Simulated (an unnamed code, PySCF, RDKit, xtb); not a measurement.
**Which structure has the formula GeSiNH2F?**

Given the formula GeSiNH2F and nothing else, which arrangement of the atoms is the most stable in the gas at 298.15 K, and what are its properties?

The funnel: GFN2-xTB relaxations, single points with a density functional, relaxations at B3LYP-D3(BJ)/def2-SVP, harmonic vibrations, and a last energy at a higher level. All values are calculated.

7 further runs of the same task are left out: 7 set aside as unsound or not needed.

### 1 Possible bonding patterns

A program enumerates the bonding patterns with one Lewis structure each (two rings at most, one unusual centre or charged pair), with their diastereomers. O–O, O–halogen and N–halogen bonds and N–N–N chains are not drawn. That gives 44 candidates.

c010 F[Si]1=[N][GeH2]1; c016 [NH]=[Ge]([F])[SiH] (triplet); c066 [NH]=[Ge]([F])[SiH]; c090 [F][Ge]#[N+][SiH2-]; c103 N[Si](F)=[Ge] (triplet); c126 [NH]=[Ge]=[SiH]F; c135 N[Si]#[Ge][F]; c141 N=[SiH][Ge][F]; c143 [F]/[GeH]=[N]\[SiH]; c157 N=[Si](F)[GeH]; c168 [NH]=[GeH][Si]F (triplet); c196 F[SiH2][N+]#[Ge-]; c209 N#[SiH-][GeH+][F]; c245 N=[Si]=[GeH][F]; c254 N=[Si](F)[GeH] (triplet); c264 F[Si@@H]1[N]=[GeH]1; c274 [F][Ge@@H]1[N]=[SiH]1; c332 F[SiH-][N+]#[GeH]; c339 [NH]=[GeH][Si]F; c363 [F]/[GeH]=[N]/[SiH] (triplet); c392 N=[SiH][Ge][F] (triplet); c426 F[Si]1=[Ge-][NH2+]1; c463 [F][Ge]1=[SiH][NH]1; c466 [F][Ge]1=[N][SiH2]1; c479 N#[Si][GeH2][F]; c482 [N]#[Ge-]([F])[SiH2+]; c509 F[Si][N]=[GeH2] (triplet); c556 [NH2][Ge]([F])=[Si] (triplet); c593 [N]#[GeH-][SiH+]F; c597 [F]/[GeH]=[N]/[SiH]; c608 [NH2][Ge]([F])=[Si]; c614 [F][GeH2][N]=[Si]; c617 [F][Ge@@H]1[NH][Si]1 (triplet); c657 [F][Ge@@H]1[NH][Si]1; c669 F[Si]1=[GeH][NH]1; c705 F[Si][N]=[GeH2]; c708 F[Si@@H]1[NH+]=[Ge-]1; c719 N#[Si-](F)[GeH2+]; c732 [F]/[GeH]=[N]\[SiH] (triplet); c743 N[Si](F)=[Ge]; and 4 more.

Candidates are built by distance geometry, with a force field where one applies, in up to four conformers (letters a to d). 13 starts with atoms placed at random are added, to find patterns that the rules miss.

### 2 Search with GFN2-xTB

All 72 starts are relaxed the same way. One of them, c332a (enumerated, embedded by distance geometry and UFF), in full:

File start.xyz:

```xyz
6
c332a
F     -1.727123    -0.751321    -1.768319
Ge    -0.844283     1.255796    -0.074957
N     -0.371645     1.620871    -0.664867
Si    -0.349092    -0.063418    -1.080827
H      0.871063    -0.880515    -0.799319
H     -0.144579    -3.488272    -1.759751
```

Started as:

```
xtb start.xyz --gfn 2 --opt
```

Log, shortened:

```text
* xtb version 6.7.1
[...]
          :  # basis functions                  30          :
[...]
          :  # electrons                        22          :
[...]
          :  Hamiltonian                  GFN2-xTB          :
[...]
          :  net charge                          0          :
          :  unpaired electrons                  0          :
[...]
   *** convergence criteria satisfied after 40 iterations ***
[...]
   *** GEOMETRY OPTIMIZATION CONVERGED AFTER 96 ITERATIONS ***
[...]
   *** convergence criteria satisfied after 3 iterations ***
[...]
         ::                     SUMMARY                     ::
         :::::::::::::::::::::::::::::::::::::::::::::::::::::
         :: total energy             -12.361395131911 Eh    ::
         :: gradient norm              0.000757577839 Eh/a0 ::
         :: HOMO-LUMO gap              2.450752684378 eV    ::
         ::.................................................::
         :: SCC energy               -12.443852815550 Eh    ::
         :: -> isotropic ES            0.025436519230 Eh    ::
         :: -> anisotropic ES          0.009355541099 Eh    ::
         :: -> anisotropic XC          0.001324658663 Eh    ::
         :: -> dispersion             -0.003620234023 Eh    ::
         :: repulsion energy           0.082457683639 Eh    ::
         :: add. restraining           0.000000000000 Eh    ::
         :: total charge              -0.000000000000 e     ::
         :::::::::::::::::::::::::::::::::::::::::::::::::::::
[...]
        11        2.0000           -0.3237999              -8.8110 (HOMO)
        12                         -0.2337364              -6.3603 (LUMO)
[...]
     #   Z          covCN         q      C6AA      α(0)
     1   9          0.704    -0.318    12.541     4.182
     2  32          0.868     0.247   281.625    35.896
     3   7          1.657    -0.413    31.447     8.276
     4  14          1.557     0.437   185.824    29.033
     5   1          0.746     0.022     2.814     2.649
     6   1          0.746     0.024     2.772     2.629
[...]
     #   Z sym  total        # sym  WBO       # sym  WBO       # sym  WBO
 ---------------------------------------------------------------------------
     1   9      1.137 --     4      1.086
     2  32      2.554 --     3      2.207     4      0.206
     3   7      3.439 --     2      2.207     4      1.193
     4  14      2.486 --     3      1.193     1      1.086     2      0.206
     5   1      1.000 --     6      0.935
     6   1      0.999 --     5      0.935
 ---------------------------------------------------------------------------
[...]
molecular dipole:
                 x           y           z       tot (Debye)
 q only:        0.656       0.279       1.026
   full:        0.804      -0.410       1.549       4.557
molecular quadrupole (traceless):
[...]
          | TOTAL ENERGY              -12.361395131911 Eh   |
          | GRADIENT NORM               0.000757577839 Eh/α |
          | HOMO-LUMO GAP               2.450752684378 eV   |
           -------------------------------------------------
[...]
```

### 3 Distinct minima at GFN2-xTB

67 of the 72 relaxations converged; 30 ended on a minimum already found. 37 distinct structures remain, the lowest 22 here:

```tsv
label	start	SMILES after	spin	energy (kcal/mol)	note
c196a	drawn	[F][SiH2][N][Ge] ‡	singlet	0.0	
c466a	drawn	[F][Ge][N][SiH2] ‡	singlet	5.8	bonds changed
c324	random	[F][Ge][NH][SiH] ‡	singlet	23.1	
c141b	drawn	[F][Ge]1[NH][SiH]1 ‡	singlet	24.6	bonds changed
c719a	drawn and random	[F][SiH][N][GeH] ‡	singlet	24.9	bonds changed
c924	random and drawn	[F][Ge][NH][SiH] ‡	singlet	24.9	
c109	random	[F][Si][NH][GeH] ‡	singlet	29.0	
c300	random and drawn	[F][Si][NH][GeH] ‡	singlet	29.4	
c955	random and drawn	[F][SiH]1[NH][Ge]1 ‡	singlet	30.0	
c157a	drawn and random	[NH][Si][GeH][F] ‡	singlet	31.5	bonds changed
c310	random	[NH][Si][GeH][F] ‡	singlet	31.6	
c141a	drawn	N=[SiH][Ge][F]	singlet	38.8	
c870a	drawn	[F][Ge]1[NH2][Si]1 ‡	singlet	48.0	
c614a	drawn	[F][GeH2][N]=[Si]	singlet	48.6	
c608a	drawn	[NH2][Ge][Si][F] ‡	singlet	51.5	bonds changed
c332a	drawn	[F][Si][N][Ge].[H][H] ‡	singlet	51.8	fell apart
c743a	drawn	N[Si](F)=[Ge]	singlet	59.5	
c521	random	[F][GeH].[N][SiH] ‡	singlet	60.0	fell apart
c426a	drawn	N[Si](F)=[Ge]	singlet	63.1	bonds changed
c103a	drawn	N[Si](F)=[Ge]	triplet	67.5	
c831a	drawn and random	[N]#[Ge][SiH2]F	singlet	69.2	
c705a	drawn	F[Si][N]=[GeH2]	singlet	70.3
```

‡ marks the bonded skeleton alone, with all bonds drawn single: no Lewis structure was assigned that passes a check against the bond lengths.

GFN2-xTB has no spin polarisation, so it can't rank spin states and is rough for open shells.

### 4 Single points on the low minima

A choice of the minima (the low ones first, few conformers of a pattern, up to a cap) and the lowest that fell apart get a single point at r2SCAN-D4/def2-SVP on the tight-binding geometry, and one at HF/STO-3G for comparison. The lowest singlets are also tried as triplets at the same geometry (label ending in t). The first, c196a:

File input.yaml:

```yaml
crystal:
  periodic: [false, false, false]
  atoms:
    - {symbol: F, position_ang: [-1.307518, -1.765282, -1.788508]}
    - {symbol: Ge, position_ang: [0.185601, 2.044906, -2.182892]}
    - {symbol: N, position_ang: [-0.151785, 0.631742, -1.407089]}
    - {symbol: Si, position_ang: [-0.539124, -0.874479, -0.687378]}
    - {symbol: H, position_ang: [0.667565, -1.623966, -0.371704]}
    - {symbol: H, position_ang: [-1.497150, -0.697507, 0.394270]}
basis:
  gaussian: {orbitals: def2-SVP}
hamiltonian: {xc: {name: r2SCAN}, dispersion: d4}
scf: {lower_state_search: off}
```

Started as:

```
dft run input.yaml --threads 2 --pin off --max-ram 4350MiB --events-out events.jsonl --progress --plain --runs-dir runs
```

Log, shortened:

```text
Warning: RAYON_NUM_THREADS=2 ignored (pool sized by the plan → 2); use --threads N
Functional definition: r2SCAN
  name "r2SCAN"
[...]
983 factors; their error is unknown
[...]
mean field -68621.35402366 eV, -2521.7882471452 hartree, gradient 3.0e-6 eV, S^2 0.000000; 0 other end points of the search recorded, 0 dependent functions left out
reference -68621.35403297 eV, -2521.7882474872 hartree; 32, 32 occupied and 56, 56 virtual orbitals, 983 factors
Total energy: -68621.38751684 eV, -2521.7894779968 hartree
Checks for a lower state left out: stability, starts, cluster_reference, orbital_swaps, neighbouring_geometries, increment
```

Wall time 1.1 s (2 threads of Arm Neoverse V2, shared host).

Relative energies in kcal/mol, each column from its lowest structure that stays in one piece:

```tsv
label	SMILES	spin	GFN2-xTB	HF/STO-3G	r2SCAN-D4/def2-SVP
c196a	[F][SiH2][N][Ge] ‡	singlet	0.0	0.0	0.0
c955	[F][SiH]1[NH][Ge]1 ‡	singlet	30.0	28.4	15.5
c300	[F][Si][NH][GeH] ‡	singlet	29.4	19.3	20.2
c109	[F][Si][NH][GeH] ‡	singlet	29.0	26.4	24.8
c924	[F][Ge][NH][SiH] ‡	singlet	24.9	31.4	30.7
c324	[F][Ge][NH][SiH] ‡	singlet	23.1	36.9	35.4
c719a	[F][SiH][N][GeH] ‡	singlet	24.9	76.4	40.0
c141b	[F][Ge]1[NH][SiH]1 ‡	singlet	24.6	58.2	40.9
c466a	[F][Ge][N][SiH2] ‡	singlet	5.8	72.0	41.7
c332a	[F][Si][N][Ge].[H][H] ‡	singlet	51.8	51.8	44.5
c310	[NH][Si][GeH][F] ‡	singlet	31.6	111.8	65.5
c157a	[NH][Si][GeH][F] ‡	singlet	31.5	110.5	65.7
c141a	N=[SiH][Ge][F]	singlet	38.8	97.7	65.7
c955t	[F][SiH]1[NH][Ge]1 ‡	triplet	–	–	67.8
c300t	[F][Si][NH][GeH] ‡	triplet	–	–	68.6
c196at	[F][SiH2][N][Ge] ‡	triplet	–	–	84.8
```

‡ marks the bonded skeleton alone, with all bonds drawn single: no Lewis structure was assigned that passes a check against the bond lengths.

### 5 A second chance for lost patterns

Some ordinary bonding patterns rearranged or fell apart under GFN2-xTB. Their starts are relaxed at r2SCAN-D4/def2-SVP instead (label ending in r). The first, c126ar:

File input.yaml:

```yaml
basis:
  gaussian: {orbitals: def2-SVP}
crystal:
  periodic: [false, false, false]
  atoms:
    - {symbol: F, position_ang: [-0.045569, 1.269066, -1.795173]}
    - {symbol: Ge, position_ang: [-0.322890, -0.991573, -1.190366]}
    - {symbol: N, position_ang: [-0.012448, -2.232147, -1.610794]}
    - {symbol: Si, position_ang: [-1.254422, 1.248000, -0.671309]}
    - {symbol: H, position_ang: [0.539362, -1.699350, -0.955589]}
    - {symbol: H, position_ang: [-1.513104, 0.025340, 0.164970]}
total_charge: 0
hamiltonian: {xc: {name: r2SCAN}, dispersion: d4}
scf: {lower_state_search: off}
relax: {f_tol: 0.01}
```

Started as:

```
dft run input.yaml --threads 2 --pin off --max-ram 4350MiB --events-out events.jsonl --progress --plain --runs-dir runs
```

Log, shortened:

```text
Warning: RAYON_NUM_THREADS=2 ignored (pool sized by the plan → 2); use --threads N
[...]
[... 2 set-up lines as earlier in the session ...]
[...]
983 factors; their error is unknown
[...]
mean field -68605.33794063 eV, -2521.1996669501 hartree, gradient 2.7e-6 eV, S^2 0.000000; 0 other end points of the search recorded, 0 dependent functions left out
[...]
reference -68605.33794979 eV, -2521.1996672864 hartree; 32, 32 occupied and 56, 56 virtual orbitals, 983 factors
relax step   1: F+E_penalty+E_count = -68605.37062884 eV  Δ(F+E_penalty+E_count) = +0.000e0 eV  max|allowed force component| = 4.234e1 eV/Å  Δτ_max = 0.0000 Å  (20 SCF iters, accepted)
[...]
relax step   9: F+E_penalty+E_count = -68618.27683224 eV  Δ(F+E_penalty+E_count) = -7.624e-2 eV  max|allowed force component| = 6.947e-1 eV/Å  Δτ_max = 0.0975 Å  (20 SCF iters, accepted)
[...]
relax step  35: F+E_penalty+E_count = -68618.72905997 eV  Δ(F+E_penalty+E_count) = -5.596e-6 eV  max|allowed force component| = 5.572e-3 eV/Å  Δτ_max = 0.0005 Å  (14 SCF iters, accepted)
Total energy: -68618.72906910 eV, -2521.6917818443 hartree
Atom 0 at    -0.605454     2.164208    -1.655601 Å, force     0.001059     0.001096     0.000284 eV/Å
Atom 1 at     0.124437    -0.949871    -0.838590 Å, force     0.002127     0.000048     0.002099 eV/Å
Atom 2 at     0.093350    -2.461233    -1.552474 Å, force     0.002126    -0.005572    -0.000748 eV/Å
Atom 3 at    -1.464225     0.924513    -1.004598 Å, force    -0.004201     0.001096     0.001307 eV/Å
Atom 4 at     0.640531    -3.317025    -1.492954 Å, force    -0.002019     0.003157    -0.000677 eV/Å
Atom 5 at    -1.397710     1.258744     0.485956 Å, force     0.000908     0.000174    -0.002264 eV/Å
Dipole moment:     0.183404    -0.267448     0.252710 e Å
Checks for a lower state left out: stability, starts, cluster_reference, orbital_swaps, neighbouring_geometries, increment
```

Wall time 53 s (2 threads of Arm Neoverse V2, shared host).

Energies at r2SCAN-D4/def2-SVP after that relaxation, from the lowest structure of the screen (which was not relaxed at this level):

```tsv
label	SMILES	spin	energy (kcal/mol)
c126ar	[NH][Ge][SiH][F] ‡	singlet	61.3
c274ar	[F][Ge@@H]1[N]=[SiH]1	singlet	78.3
```

‡ marks the bonded skeleton alone, with all bonds drawn single: no Lewis structure was assigned that passes a check against the bond lengths.

### 6 Relaxing the best candidates

3 candidates are relaxed at B3LYP-D3(BJ)/def2-SVP (chosen among the lowest in one piece). The first, c196a:

File input.yaml:

```yaml
basis:
  gaussian:
    orbitals: def2-SVP
crystal:
  periodic: [false, false, false]
  atoms:
    - {symbol: F, position_ang: [-1.307518, -1.765282, -1.788508]}
    - {symbol: Ge, position_ang: [0.185601, 2.044906, -2.182892]}
    - {symbol: N, position_ang: [-0.151785, 0.631742, -1.407089]}
    - {symbol: Si, position_ang: [-0.539124, -0.874479, -0.687378]}
    - {symbol: H, position_ang: [0.667565, -1.623966, -0.371704]}
    - {symbol: H, position_ang: [-1.497150, -0.697507, 0.394270]}
hamiltonian:
  xc: {name: B3LYP}
  dispersion: d3bj
scf:
  lower_state_search: off
relax:
  f_tol: 0.003
```

Started as:

```
dft run input.yaml --threads 2 --pin off --max-ram 4350MiB --events-out events.jsonl --progress --plain --runs-dir runs
```

Log, shortened:

```text
Warning: RAYON_NUM_THREADS=2 ignored (pool sized by the plan → 2); use --threads N
[...]
Functional definition: B3LYP
  name "B3LYP"
[...]
909 factors; integrals over basis functions are off by at most 4.0e-4 eV
[...]
mean field -68626.01093541 eV, -2521.9593854954 hartree, gradient 7.2e-6 eV, S^2 0.000000; 0 other end points of the search recorded, 0 dependent functions left out
[...]
reference -68626.01116652 eV, -2521.9593939886 hartree; 32, 32 occupied and 56, 56 virtual orbitals, 909 factors
relax step   1: F+E_penalty+E_count = -68626.26131469 eV  Δ(F+E_penalty+E_count) = +0.000e0 eV  max|allowed force component| = 9.463e-1 eV/Å  Δτ_max = 0.0000 Å  (15 SCF iters, accepted)
[...]
relax step   4: F+E_penalty+E_count = -68626.32560247 eV  Δ(F+E_penalty+E_count) = -3.327e-4 eV  max|allowed force component| = 3.753e-2 eV/Å  Δτ_max = 0.0044 Å  (15 SCF iters, accepted)
[...]
relax step   5: F+E_penalty+E_count = -68626.32579614 eV  Δ(F+E_penalty+E_count) = -1.937e-4 eV  max|allowed force component| = 2.230e-3 eV/Å  Δτ_max = 0.0124 Å  (20 SCF iters, accepted)
Total energy: -68626.32602781 eV, -2521.9709649275 hartree
Atom 0 at    -1.336852    -1.812177    -1.810832 Å, force     0.000248    -0.000279     0.001592 eV/Å
Atom 1 at     0.205916     2.086341    -2.169003 Å, force     0.000869     0.002230     0.000018 eV/Å
Atom 2 at    -0.157930     0.630966    -1.433707 Å, force    -0.000837    -0.000648    -0.001023 eV/Å
Atom 3 at    -0.554613    -0.876217    -0.729637 Å, force     0.000301    -0.000397    -0.000483 eV/Å
Atom 4 at     0.671973    -1.615317    -0.328308 Å, force    -0.000436    -0.000518     0.000125 eV/Å
Atom 5 at    -1.470906    -0.698182     0.428186 Å, force    -0.000145    -0.000389    -0.000230 eV/Å
Dipole moment:     0.229052     0.553272    -0.022208 e Å
Checks for a lower state left out: stability, starts, cluster_reference, orbital_swaps, neighbouring_geometries, increment
```

Wall time 6.6 s (2 threads of Arm Neoverse V2, shared host).

Energy change by step (eV): 0.0000, -0.0593, -0.0640, -0.0643, -0.0645.

After the run. Bond lengths: Ge2–N3 1.671 Å, F1–Si4 1.630 Å, N3–Si4 1.710 Å, Si4–H5 1.487 Å, Si4–H6 1.487 Å. Angles: Ge2–N3–Si4 178.1°, F1–Si4–N3 110.1°, F1–Si4–H5 106.8°, F1–Si4–H6 106.8°, N3–Si4–H5 111.0°, N3–Si4–H6 111.0°, H5–Si4–H6 110.9°.

### 7 The relaxed candidates

```tsv
label	spin	r2SCAN-D4/def2-SVP (kcal/mol)	B3LYP-D3(BJ)/def2-SVP, relaxed (kcal/mol)	time
c196a	singlet	0.0	0.0	6.6 s
c955	singlet	15.5	14.5	12 s
c300	singlet	20.2	17.1	9.3 s
```

c196a: Bond lengths: Ge2–N3 1.671 Å, F1–Si4 1.630 Å, N3–Si4 1.710 Å, Si4–H5 1.487 Å, Si4–H6 1.487 Å. Angles: Ge2–N3–Si4 178.1°, F1–Si4–N3 110.1°, F1–Si4–H5 106.8°, F1–Si4–H6 106.8°, N3–Si4–H5 111.0°, N3–Si4–H6 111.0°, H5–Si4–H6 110.9°.

c955: Bond lengths: Ge2–N3 1.868 Å, F1–Si4 1.639 Å, Ge2–Si4 2.385 Å, N3–Si4 1.736 Å, Si4–H5 1.488 Å, N3–H6 1.019 Å. Angles: Ge2–N3–Si4 82.8°, N3–Ge2–Si4 46.2°, F1–Si4–Ge2 122.9°, F1–Si4–N3 114.0°, Ge2–Si4–N3 51.0°, Ge2–N3–H6 134.9°, Si4–N3–H6 142.3°, F1–Si4–H5 104.6°, Ge2–Si4–H5 132.4°, N3–Si4–H5 115.1°.

c300: Bond lengths: Ge2–N3 1.866 Å, F1–Si4 1.652 Å, N3–Si4 1.753 Å, Ge2–H5 1.611 Å, N3–H6 1.024 Å. Angles: Ge2–N3–Si4 124.7°, F1–Si4–N3 98.9°, Ge2–N3–H6 116.7°, Si4–N3–H6 118.6°, N3–Ge2–H5 91.4°.

### 8 Harmonic analysis of the finalists

The lowest few in one piece go on as finalists. Harmonic vibrations at B3LYP-D3(BJ)/def2-SVP test each finalist and give the zero-point energy and the thermal terms. The first, c196a:

File input.yaml:

```yaml
crystal:
  periodic: [false, false, false]
  atoms:
    - symbol: F
      position_ang: [-1.336852, -1.812177, -1.810832]
    - symbol: Ge
      position_ang: [0.205916, 2.086341, -2.169003]
    - symbol: "N"
      position_ang: [-0.157930, 0.630966, -1.433707]
    - symbol: Si
      position_ang: [-0.554613, -0.876217, -0.729637]
    - symbol: H
      position_ang: [0.671973, -1.615317, -0.328308]
    - symbol: H
      position_ang: [-1.470906, -0.698182, 0.428186]
basis:
  gaussian: {orbitals: def2-SVP}
scf: {lower_state_search: "off"}
hamiltonian: {xc: {name: B3LYP}, dispersion: d3bj}
phonons: {}
```

Started as:

```
dft run input.yaml --threads 2 --pin off --max-ram 4350MiB --events-out events.jsonl --progress --plain --runs-dir runs
```

Log, shortened:

```text
Warning: RAYON_NUM_THREADS=2 ignored (pool sized by the plan → 2); use --threads N
[... 2 set-up lines as earlier in the session ...]
[...]
911 factors; integrals over basis functions are off by at most 3.3e-4 eV
[...]
mean field -68626.07782320 eV, -2521.9618435763 hartree, gradient 8.2e-6 eV, S^2 0.000000; 0 other end points of the search recorded, 0 dependent functions left out
[...]
reference -68626.07805474 eV, -2521.9618520853 hartree; 32, 32 occupied and 56, 56 virtual orbitals, 911 factors
[...]
911 factors; integrals over basis functions are off by at most 3.3e-4 eV
mean field -68626.07777772 eV, -2521.9618419049 hartree, gradient 1.7e-6 eV, S^2 0.000000; 0 other end points of the search recorded, 0 dependent functions left out
[...]
reference -68626.07800929 eV, -2521.9618504152 hartree; 32, 32 occupied and 56, 56 virtual orbitals, 911 factors
[...]
reference -68626.07799938 eV, -2521.9618500508 hartree; 32, 32 occupied and 56, 56 virtual orbitals, 911 factors
Total energy: -68626.32602838 eV, -2521.9709649483 hartree
Atom 0 at    -1.336852    -1.812177    -1.810832 Å, force     0.000258    -0.000267     0.001599 eV/Å
Atom 1 at     0.205916     2.086341    -2.169003 Å, force     0.000866     0.002226     0.000016 eV/Å
Atom 2 at    -0.157930     0.630966    -1.433707 Å, force    -0.000833    -0.000648    -0.001021 eV/Å
Atom 3 at    -0.554613    -0.876217    -0.729637 Å, force     0.000287    -0.000397    -0.000491 eV/Å
Atom 4 at     0.671973    -1.615317    -0.328308 Å, force    -0.000433    -0.000522     0.000126 eV/Å
Atom 5 at    -1.470906    -0.698182     0.428186 Å, force    -0.000145    -0.000392    -0.000229 eV/Å
Dipole moment:     0.229053     0.553272    -0.022209 e Å
Vibrations: 89.40 141.02 315.57 484.33 684.72 744.12 862.94 955.79 977.39 1264.72 2238.66 2244.56 cm⁻¹, zero-point energy 0.682113 eV
Checks for a lower state left out: stability, starts, cluster_reference, orbital_swaps, neighbouring_geometries, increment
```

It took 35 s on 2 threads of Arm Neoverse V2, shared host.

### 9 Zero-point energy and free-energy terms

At 298.15 K and 1 atm, ideal gas, rigid rotor and harmonic oscillator:

```tsv
label	SMILES	spin	point group	lowest mode (cm⁻¹)	zero-point (kcal/mol)	G − E (kcal/mol)
c196a	[F][SiH2][N][Ge] ‡	singlet	Cs	89	15.7	-3.4
c955	[F][SiH]1[NH][Ge]1 ‡	singlet	C1	158	17.0	-1.8
c300	[F][Si][NH][GeH] ‡	singlet	Cs	76	15.9	-3.3
```

Chiral structures get −RT ln 2 for their mirror image.

‡ marks the bonded skeleton alone, with all bonds drawn single: no Lewis structure was assigned that passes a check against the bond lengths.

(Continued in part 2 of 2.)
